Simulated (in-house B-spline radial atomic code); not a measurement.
# Ca⁵⁺: excited configurations

Wanted: excitation energies of Ca⁵⁺ as differences of total energies (ΔSCF).

The numbers are computed with in-house B-spline radial atomic code version 1 (Dirac-Hartree-Fock, average of configuration, Fermi nucleus, basis-set limit), except any that are marked as measured or tabulated.

## Step 1: Starting point

- element: calcium (Z = 20)
- charge: +5
- electrons: 15
- configuration: [Ne] 3s2 3p3
- Hamiltonian: Dirac-Coulomb
- nucleus: Fermi, rms radius 3.478 fm

The outer shells:

[Ne] 3s2 3p3
```
[Ne] core
3s [↑↓]
3p [↑ ][↑ ][↑ ]
```

The boxes draw the filling by Hund's rule, which heavy ions in jj coupling don't follow; these runs average over all states of the configuration.

Settings, as recorded:

```ini
Z = 20
electrons = 15.0
configuration = [Ne] 3s2 3p3
hamiltonian = dirac
method = hf
spin_polarised = False
nucleus = fermi
rms_radius = 3.4776
mass_number = 40
atomic_mass = 39.96259085
speed_of_light = 137.035999084
```

This reference run was done before. Its total energy is -671.668853 hartree, and its levels are (the highest eight at most):

| orbital | occupation | energy (eV) | <r> (bohr) |
| --- | --- | --- | --- |
| 1s1/2 | 2 | -4170.77 | 0.07675 |
| 2s1/2 | 2 | -542.53 | 0.3597 |
| 2p1/2 | 2 | -454.56 | 0.3237 |
| 2p3/2 | 4 | -450.75 | 0.3261 |
| 3s1/2 | 2 | -127.18 | 1.075 |
| 3p1/2 | 1 | -105.60 | 1.123 |
| 3p3/2 | 2 | -105.10 | 1.128 |

## Step 2: [He] 2s2 2p5 3s2 3p3 6s1

Settings: those of step 1 with these lines changed.

```diff
@@ -2,3 +2,3 @@
 electrons = 15.0
-configuration = [Ne] 3s2 3p3
+configuration = [He] 2s2 2p5 3s2 3p3 6s1
 hamiltonian = dirac
```

Results of the run (chosen fields of its result record, rounded):

```text
{
  "status": "converged",
  "scf [iteration, energy, orbital gradient]": [
    [1, -651.555299557, 0.5],
    [2, -655.930617645, 0.0988],
    [3, -656.020277342, 0.0412],
    [4, -656.036243139, 0.0172],
    [5, -656.039738878, 0.00286],
    [6, -656.039814134, 7.5e-05],
    [7, -656.03981419, 2.16e-06],
    [8, -656.03981419, 2.01e-07]
  ],
  "energy [hartree]": {"total": -656.03981419, "kinetic": 661.970872949, "nuclear": -1500.18345032, "coulomb": 211.181464964, "exact_exchange": -29.0087017818},
  "breit [hartree]": {"gaunt": 0.1956002, "retardation": -0.01506205, "frequency_dependence": -0.0002415772},
  "qed [hartree]": {"self_energy": 0.1367873, "uehling": -0.01004526, "wichmann_kroll": 3.695354e-05},
  "recoil [hartree]": 0.007449848,
  "total_with_corrections [hartree]": -655.725288752,
  "orbitals [hartree, bohr; first row names the columns]": [
    ["name", "occ", "eps", "<r>"],
    ["1s1/2", 2.0, -155.9437, 0.076669],
    ["2s1/2", 2.0, -21.643708, 0.35386],
    ["2p1/2", 1.6667, -18.720123, 0.31422],
    ["2p3/2", 3.3333, -18.574628, 0.31647],
    ["3s1/2", 2.0, -5.469229, 1.0176],
    ["3p1/2", 1.0, -4.6577302, 1.0471],
    ["3p3/2", 2.0, -4.6360915, 1.0515],
    ["6s1/2", 1.0, -0.70823436, 6.3855]
  ],
  "sum_r [bohr^k]": {"-1": 75.00923, "1": 14.0105, "2": 52.53838},
  "energy_minus_base [hartree]": 15.6290383,
  "energy_minus_base_with_corrections [hartree]": 15.6210842
}
```

It took 0.67 s on 1 thread, shared host.

energy_minus_base is the energy less that of the reference run.

## Step 3: [Ne] 3s2 3p2 4d1

Settings: those of step 2 with these lines changed.

```diff
@@ -2,3 +2,3 @@
 electrons = 15.0
-configuration = [He] 2s2 2p5 3s2 3p3 6s1
+configuration = [Ne] 3s2 3p2 4d1
 hamiltonian = dirac
```

Main fields:

```text
{
  "status": "converged",
  "scf [iteration, energy, orbital gradient]": [
    [1, -666.308005832, 0.443],
    [2, -669.063764308, 0.114],
    [3, -669.143016207, 0.0453],
    [4, -669.156090838, 0.0181],
    [5, -669.15867636, 0.00366],
    [6, -669.158773529, 0.000231],
    [7, -669.158773896, 7.4e-06],
    [8, -669.158773897, 5.67e-07],
    [9, -669.158773897, 1.66e-08]
  ],
  "energy [hartree]": {"total": -669.158773897, "kinetic": 675.106744769, "nuclear": -1542.53610956, "coulomb": 230.241694578, "exact_exchange": -31.9711036827},
  "breit [hartree]": {"gaunt": 0.2044259, "retardation": -0.0161765, "frequency_dependence": -0.0002690402},
  "qed [hartree]": {"self_energy": 0.1361465, "uehling": -0.009997193, "wichmann_kroll": 3.677761e-05},
  "recoil [hartree]": 0.007475856,
  "total_with_corrections [hartree]": -668.837131681,
  "orbitals [hartree, bohr; first row names the columns]": [
    ["name", "occ", "eps", "<r>"],
    ["1s1/2", 2.0, -153.8401, 0.076741],
    ["2s1/2", 2.0, -20.431269, 0.35916],
    ["2p1/2", 2.0, -17.200688, 0.3232],
    ["2p3/2", 4.0, -17.060214, 0.3256],
    ["3s1/2", 2.0, -4.9691006, 1.0555],
    ["3p1/2", 0.66667, -4.2265706, 1.0928],
    ["3p3/2", 1.3333, -4.2073719, 1.0973],
    ["4d3/2", 0.4, -1.3377117, 2.8863],
    ["4d5/2", 0.6, -1.3373008, 2.8874]
  ],
  "sum_r [bohr^k]": {"-1": 77.12686, "1": 10.01014, "2": 15.92837},
  "energy_minus_base [hartree]": 2.51007862,
  "energy_minus_base_with_corrections [hartree]": 2.50924132
}
```

Wall time 1 s (1 thread, shared host).

## Step 4: [He] 2s2 2p5 3s2 3p3 6d1

Settings: those of step 3 with these lines changed.

```diff
@@ -2,3 +2,3 @@
 electrons = 15.0
-configuration = [Ne] 3s2 3p2 4d1
+configuration = [He] 2s2 2p5 3s2 3p3 6d1
 hamiltonian = dirac
```

Main fields:

```text
{
  "status": "converged",
  "scf [iteration, energy, orbital gradient]": [
    [1, -651.399904566, 0.501],
    [2, -655.796203524, 0.0985],
    [3, -655.880246645, 0.0414],
    [4, -655.895532144, 0.0175],
    [5, -655.899012856, 0.00282],
    [6, -655.899083059, 0.000186],
    [7, -655.899083294, 9.6e-06],
    [8, -655.899083295, 5.53e-07],
    [9, -655.899083295, 2.22e-08]
  ],
  "energy [hartree]": {"total": -655.899083295, "kinetic": 661.826725627, "nuclear": -1499.64160341, "coulomb": 210.916946661, "exact_exchange": -29.0011521693},
  "breit [hartree]": {"gaunt": 0.1955433, "retardation": -0.01505862, "frequency_dependence": -0.0002416725},
  "qed [hartree]": {"self_energy": 0.1367409, "uehling": -0.0100421, "wichmann_kroll": 3.694194e-05},
  "recoil [hartree]": 0.007446337,
  "total_with_corrections [hartree]": -655.584658174,
  "orbitals [hartree, bohr; first row names the columns]": [
    ["name", "occ", "eps", "<r>"],
    ["1s1/2", 2.0, -155.96524, 0.076669],
    ["2s1/2", 2.0, -21.660301, 0.35388],
    ["2p1/2", 1.6667, -18.738147, 0.31422],
    ["2p3/2", 3.3333, -18.592639, 0.31647],
    ["3s1/2", 2.0, -5.4864269, 1.0182],
    ["3p1/2", 1.0, -4.6764627, 1.0472],
    ["3p3/2", 2.0, -4.6548326, 1.0517],
    ["6d3/2", 0.4, -0.56760802, 7.4457],
    ["6d5/2", 0.6, -0.56746808, 7.4477]
  ],
  "sum_r [bohr^k]": {"-1": 74.98214, "1": 15.07352, "2": 69.63763},
  "energy_minus_base [hartree]": 15.7697692,
  "energy_minus_base_with_corrections [hartree]": 15.7617148
}
```

Wall time 1.2 s (1 thread, shared host).

Radial density 4πr²n(r) and radial functions P(r) = rR(r):

| r (bohr) | 4πr²n | 2p3/2 | 3p3/2 | 6d5/2 |
| --- | --- | --- | --- | --- |
| 0.00701 | 2.623 | 0.0119 | 0.0047 | 0.0000 |
| 0.0108 | 5.302 | 0.0272 | 0.0107 | 0.0000 |
| 0.0167 | 9.929 | 0.0613 | 0.0240 | 0.0001 |
| 0.0257 | 16.30 | 0.1328 | 0.0519 | 0.0003 |
| 0.0396 | 22.19 | 0.2752 | 0.1074 | 0.0009 |
| 0.0610 | 23.06 | 0.5326 | 0.2064 | 0.0030 |
| 0.0940 | 18.05 | 0.9327 | 0.3552 | 0.0091 |
| 0.145 | 16.34 | 1.4103 | 0.5113 | 0.0250 |
| 0.223 | 21.74 | 1.7172 | 0.5325 | 0.0604 |
| 0.344 | 18.01 | 1.5333 | 0.2107 | 0.1227 |
| 0.531 | 6.822 | 0.8664 | -0.4766 | 0.1913 |
| 0.818 | 6.121 | 0.2498 | -1.0392 | 0.1777 |
| 1.26 | 3.870 | 0.0252 | -0.8840 | -0.0269 |
| 1.94 | 0.5001 | -0.0003 | -0.3140 | -0.2617 |
| 3.00 | 0.005269 | -0.0001 | -0.0330 | 0.0340 |
| 4.62 | 0.07948 | 0.0000 | -0.0006 | 0.2820 |
| 7.12 | 0.1674 | 0.0000 | 0.0000 | -0.4090 |
| 11.0 | 0.05192 | 0.0000 | 0.0000 | -0.2280 |
| 16.9 | 5.707e-05 | 0.0000 | 0.0000 | -0.0076 |
| 26.1 | 9.244e-11 | 0.0000 | 0.0000 | 0.0000 |

On the record's full grid the radial density has clear maxima near r = 0.049, 0.28, 0.82, 3.7, 8.8 bohr.

X-ray form factor of the spherical density:

| sinθ/λ (1/Å) | f (electrons) |
| --- | --- |
| 0 | 15.000 |
| 0.1 | 13.515 |
| 0.2 | 12.190 |
| 0.3 | 10.570 |
| 0.4 | 9.010 |
| 0.6 | 6.912 |
| 0.8 | 5.739 |
| 1 | 4.840 |
| 1.4 | 3.259 |
| 1.8 | 2.212 |
| 2.5 | 1.445 |
| 4 | 0.959 |
| 6 | 0.530 |

## Step 5: Configuration [He] 2s2 2p5 3s2 3p4

Settings: those of step 4 with these lines changed.

```diff
@@ -2,3 +2,3 @@
 electrons = 15.0
-configuration = [He] 2s2 2p5 3s2 3p3 6d1
+configuration = [He] 2s2 2p5 3s2 3p4
 hamiltonian = dirac
```

Main fields:

```text
{
  "status": "converged",
  "scf [iteration, energy, orbital gradient]": [
    [1, -655.003860397, 0.506],
    [2, -659.266280064, 0.0936],
    [3, -659.360461591, 0.0389],
    [4, -659.377162902, 0.0162],
    [5, -659.380937413, 0.00278],
    [6, -659.381006657, 0.000158],
    [7, -659.381006857, 1.06e-05],
    [8, -659.381006859, 6.71e-07],
    [9, -659.381006859, 3.66e-08]
  ],
  "energy [hartree]": {"total": -659.381006859, "kinetic": 665.315358477, "nuclear": -1516.46998559, "coulomb": 221.592847345, "exact_exchange": -29.8192270922},
  "breit [hartree]": {"gaunt": 0.1967551, "retardation": -0.01528148, "frequency_dependence": -0.0002457594},
  "qed [hartree]": {"self_energy": 0.1366139, "uehling": -0.01003248, "wichmann_kroll": 3.690676e-05},
  "recoil [hartree]": 0.007461018,
  "total_with_corrections [hartree]": -659.065699668,
  "orbitals [hartree, bohr; first row names the columns]": [
    ["name", "occ", "eps", "<r>"],
    ["1s1/2", 2.0, -155.12387, 0.076678],
    ["2s1/2", 2.0, -20.89472, 0.35448],
    ["2p1/2", 1.6667, -17.968622, 0.31316],
    ["2p3/2", 3.3333, -17.823593, 0.31541],
    ["3s1/2", 2.0, -4.9507119, 1.039],
    ["3p1/2", 1.3333, -4.0909756, 1.0801],
    ["3p3/2", 2.6667, -4.0704268, 1.0849]
  ],
  "sum_r [bohr^k]": {"-1": 75.82356, "1": 8.846736, "2": 8.780788},
  "energy_minus_base [hartree]": 12.2878457,
  "energy_minus_base_with_corrections [hartree]": 12.2806733
}
```

It took 0.62 s on 1 thread, shared host.

## Step 6: Configuration [Ne] 3s1 3p3 7s1

Settings: those of step 5 with these lines changed.

```diff
@@ -2,3 +2,3 @@
 electrons = 15.0
-configuration = [He] 2s2 2p5 3s2 3p4
+configuration = [Ne] 3s1 3p3 7s1
 hamiltonian = dirac
```

Main fields:

```text
{
  "status": "converged",
  "scf [iteration, energy, orbital gradient]": [
    [1, -664.597490545, 0.514],
    [2, -667.416488158, 0.114],
    [3, -667.490777098, 0.0456],
    [4, -667.503141313, 0.0183],
    [5, -667.505605872, 0.0036],
    [6, -667.505699373, 0.000149],
    [7, -667.505699301, 0.000138],
    [8, -667.50569931, 1.35e-05],
    [9, -667.50569931, 1.46e-06],
    [10, -667.50569931, 5.86e-08]
  ],
  "energy [hartree]": {"total": -667.50569931, "kinetic": 673.414822813, "nuclear": -1535.02843861, "coulomb": 225.46649589, "exact_exchange": -31.3585794027},
  "breit [hartree]": {"gaunt": 0.2047036, "retardation": -0.01633442, "frequency_dependence": -0.0002766213},
  "qed [hartree]": {"self_energy": 0.1353251, "uehling": -0.009939857, "wichmann_kroll": 3.656726e-05},
  "recoil [hartree]": 0.007431687,
  "total_with_corrections [hartree]": -667.184753236,
  "orbitals [hartree, bohr; first row names the columns]": [
    ["name", "occ", "eps", "<r>"],
    ["1s1/2", 2.0, -154.13902, 0.076751],
    ["2s1/2", 2.0, -20.724476, 0.35995],
    ["2p1/2", 2.0, -17.520927, 0.32302],
    ["2p3/2", 4.0, -17.380457, 0.32541],
    ["3s1/2", 1.0, -5.3360662, 1.0531],
    ["3p1/2", 1.0, -4.4389689, 1.0891],
    ["3p3/2", 2.0, -4.4192481, 1.0937],
    ["7s1/2", 1.0, -0.49358554, 9.253]
  ],
  "sum_r [bohr^k]": {"-1": 76.75148, "1": 16.40366, "2": 102.0018},
  "energy_minus_base [hartree]": 4.16315321,
  "energy_minus_base_with_corrections [hartree]": 4.16161976
}
```

It took 0.88 s on 1 thread, shared host.

## Step 7: [Ne] 3s1 3p3 7d1

Settings: those of step 6 with these lines changed.

```diff
@@ -2,3 +2,3 @@
 electrons = 15.0
-configuration = [Ne] 3s1 3p3 7s1
+configuration = [Ne] 3s1 3p3 7d1
 hamiltonian = dirac
```

Main fields:

```text
{
  "status": "converged",
  "scf [iteration, energy, orbital gradient]": [
    [1, -664.507792056, 0.513],
    [2, -667.319706875, 0.115],
    [3, -667.405326988, 0.0454],
    [4, -667.419117915, 0.0179],
    [5, -667.421663409, 0.00381],
    [6, -667.421770289, 9.53e-05],
    [7, -667.42177034, 2.18e-06],
    [8, -667.42177034, 1.5e-08]
  ],
  "energy [hartree]": {"total": -667.421770341, "kinetic": 673.328959385, "nuclear": -1534.69531958, "coulomb": 225.300929279, "exact_exchange": -31.3563394286},
  "breit [hartree]": {"gaunt": 0.2046726, "retardation": -0.01633339, "frequency_dependence": -0.000276677},
  "qed [hartree]": {"self_energy": 0.1352987, "uehling": -0.00993806, "wichmann_kroll": 3.656066e-05},
  "recoil [hartree]": 0.007429378,
  "total_with_corrections [hartree]": -667.1008812,
  "orbitals [hartree, bohr; first row names the columns]": [
    ["name", "occ", "eps", "<r>"],
    ["1s1/2", 2.0, -154.1525, 0.076751],
    ["2s1/2", 2.0, -20.735029, 0.35995],
    ["2p1/2", 2.0, -17.532325, 0.32302],
    ["2p3/2", 4.0, -17.391848, 0.32542],
    ["3s1/2", 1.0, -5.3529927, 1.0473],
    ["3p1/2", 1.0, -4.4510555, 1.0892],
    ["3p3/2", 2.0, -4.4313416, 1.0938],
    ["7d3/2", 0.4, -0.40339028, 10.666],
    ["7d5/2", 0.6, -0.40332025, 10.668]
  ],
  "sum_r [bohr^k]": {"-1": 76.73482, "1": 17.8126, "2": 134.3839},
  "energy_minus_base [hartree]": 4.24708218,
  "energy_minus_base_with_corrections [hartree]": 4.2454918
}
```

Wall time 1.1 s (1 thread, shared host).

## Step 8: Configuration [Ne] 3s1 3p3 6s1

Settings: those of step 7 with these lines changed.

```diff
@@ -2,3 +2,3 @@
 electrons = 15.0
-configuration = [Ne] 3s1 3p3 7d1
+configuration = [Ne] 3s1 3p3 6s1
 hamiltonian = dirac
```

Main fields:

```text
{
  "status": "converged",
  "scf [iteration, energy, orbital gradient]": [
    [1, -664.816591077, 0.514],
    [2, -667.626440922, 0.114],
    [3, -667.702517458, 0.0455],
    [4, -667.715091895, 0.0182],
    [5, -667.717586175, 0.00362],
    [6, -667.717682132, 9.95e-05],
    [7, -667.717681724, 0.000216],
    [8, -667.717681747, 4.14e-05],
    [9, -667.717681748, 1.71e-06],
    [10, -667.717681748, 1.63e-07]
  ],
  "energy [hartree]": {"total": -667.717681748, "kinetic": 673.62803504, "nuclear": -1536.24305391, "coulomb": 226.260299582, "exact_exchange": -31.3629624619},
  "breit [hartree]": {"gaunt": 0.2047271, "retardation": -0.01633657, "frequency_dependence": -0.0002765464},
  "qed [hartree]": {"self_energy": 0.1353426, "uehling": -0.009941053, "wichmann_kroll": 3.657165e-05},
  "recoil [hartree]": 0.007434381,
  "total_with_corrections [hartree]": -667.396695231,
  "orbitals [hartree, bohr; first row names the columns]": [
    ["name", "occ", "eps", "<r>"],
    ["1s1/2", 2.0, -154.08022, 0.076751],
    ["2s1/2", 2.0, -20.667628, 0.35995],
    ["2p1/2", 2.0, -17.463468, 0.32304],
    ["2p3/2", 4.0, -17.32301, 0.32543],
    ["3s1/2", 1.0, -5.2759194, 1.054],
    ["3p1/2", 1.0, -4.3853345, 1.0897],
    ["3p3/2", 2.0, -4.3656364, 1.0943],
    ["6s1/2", 1.0, -0.71314171, 6.4576]
  ],
  "sum_r [bohr^k]": {"-1": 76.81221, "1": 13.61102, "2": 53.06892},
  "energy_minus_base [hartree]": 3.95117077,
  "energy_minus_base_with_corrections [hartree]": 3.94967776
}
```

It took 0.79 s on 1 thread, shared host.

## Step 9: [He] 2s2 2p5 3s2 3p3 5p1

Settings: those of step 8 with these lines changed.

```diff
@@ -2,3 +2,3 @@
 electrons = 15.0
-configuration = [Ne] 3s1 3p3 6s1
+configuration = [He] 2s2 2p5 3s2 3p3 5p1
 hamiltonian = dirac
```

Main fields:

```text
{
  "status": "converged",
  "scf [iteration, energy, orbital gradient]": [
    [1, -651.863839396, 0.505],
    [2, -656.244900112, 0.0939],
    [3, -656.31383259, 0.0403],
    [4, -656.326816271, 0.0174],
    [5, -656.329927896, 0.00252],
    [6, -656.329979136, 0.00018],
    [7, -656.329979356, 8.67e-06],
    [8, -656.329979357, 5.4e-07],
    [9, -656.329979357, 2.09e-08]
  ],
  "energy [hartree]": {"total": -656.329979357, "kinetic": 662.259403622, "nuclear": -1501.95595301, "coulomb": 212.381226388, "exact_exchange": -29.0146563561},
  "breit [hartree]": {"gaunt": 0.1956888, "retardation": -0.01508537, "frequency_dependence": -0.0002422232},
  "qed [hartree]": {"self_energy": 0.1367358, "uehling": -0.01004162, "wichmann_kroll": 3.69402e-05},
  "recoil [hartree]": 0.007449916,
  "total_with_corrections [hartree]": -656.015437098,
  "orbitals [hartree, bohr; first row names the columns]": [
    ["name", "occ", "eps", "<r>"],
    ["1s1/2", 2.0, -155.85097, 0.07667],
    ["2s1/2", 2.0, -21.55529, 0.35392],
    ["2p1/2", 1.6667, -18.63253, 0.31423],
    ["2p3/2", 3.3333, -18.487072, 0.31649],
    ["3s1/2", 2.0, -5.3889917, 1.0187],
    ["3p1/2", 1.0, -4.579923, 1.0469],
    ["3p3/2", 2.0, -4.5583299, 1.0513],
    ["5p1/2", 0.33333, -0.99990595, 4.389],
    ["5p3/2", 0.66667, -0.99783637, 4.3985]
  ],
  "sum_r [bohr^k]": {"-1": 75.09785, "1": 12.02211, "2": 28.70344},
  "energy_minus_base [hartree]": 15.3388732,
  "energy_minus_base_with_corrections [hartree]": 15.3309359
}
```

Wall time 0.77 s (1 thread, shared host).

## Step 10: Energies above the reference

| net move | configuration | energy above the reference (eV) | with Breit, QED, recoil (eV) | largest <r> (bohr) |
| --- | --- | --- | --- | --- |
| 3p → 4d | [Ne] 3s2 3p2 4d1 | 68.303 | 68.280 | 2.89 |
| 3s → 6s | [Ne] 3s1 3p3 6s1 | 107.52 | 107.48 | 6.46 |
| 3s → 7s | [Ne] 3s1 3p3 7s1 | 113.29 | 113.24 | 9.25 |
| 3s → 7d | [Ne] 3s1 3p3 7d1 | 115.57 | 115.53 | 10.7 |
| 2p → 3p | [He] 2s2 2p5 3s2 3p4 | 334.37 | 334.17 | 1.08 |
| 2p → 5p | [He] 2s2 2p5 3s2 3p3 5p1 | 417.39 | 417.18 | 4.40 |
| 2p → 6s | [He] 2s2 2p5 3s2 3p3 6s1 | 425.29 | 425.07 | 6.39 |
| 2p → 6d | [He] 2s2 2p5 3s2 3p3 6d1 | 429.12 | 428.90 | 7.45 |

Quantum defects of the promoted electron, δ = n − ζ/√(−2ε) with ζ = 6 and ε its orbital energy in hartree:

| promotion | δ |
| --- | --- |
| 3p → 4d | 0.331 |
| 3s → 6s | 0.976 |
| 3s → 7s | 0.961 |
| 3s → 7d | 0.320 |
| 2p → 5p | 0.754 |
| 2p → 6s | 0.959 |
| 2p → 6d | 0.368 |

At the bottom stands 3p → 4d (68.303 eV), at the top 2p → 6d (429.12 eV). 7 of them lie more than 2 % above the ionisation threshold that Koopmans' theorem gives (105.10 eV), where such states can decay by emitting an electron. Of those tabulated, the defect is largest for 6s (0.98) and least for 7d (0.32): low angular momentum penetrates the core, high angular momentum stays outside it. Two partly filled shells share a symmetry and can mix in the average, which may lower the energy, for: 3s → 6s; 3s → 7s; 2p → 3p; 2p → 5p; 2p → 6s; 2p → 6d. These are averages over configurations, without correlation, not spectroscopic levels.
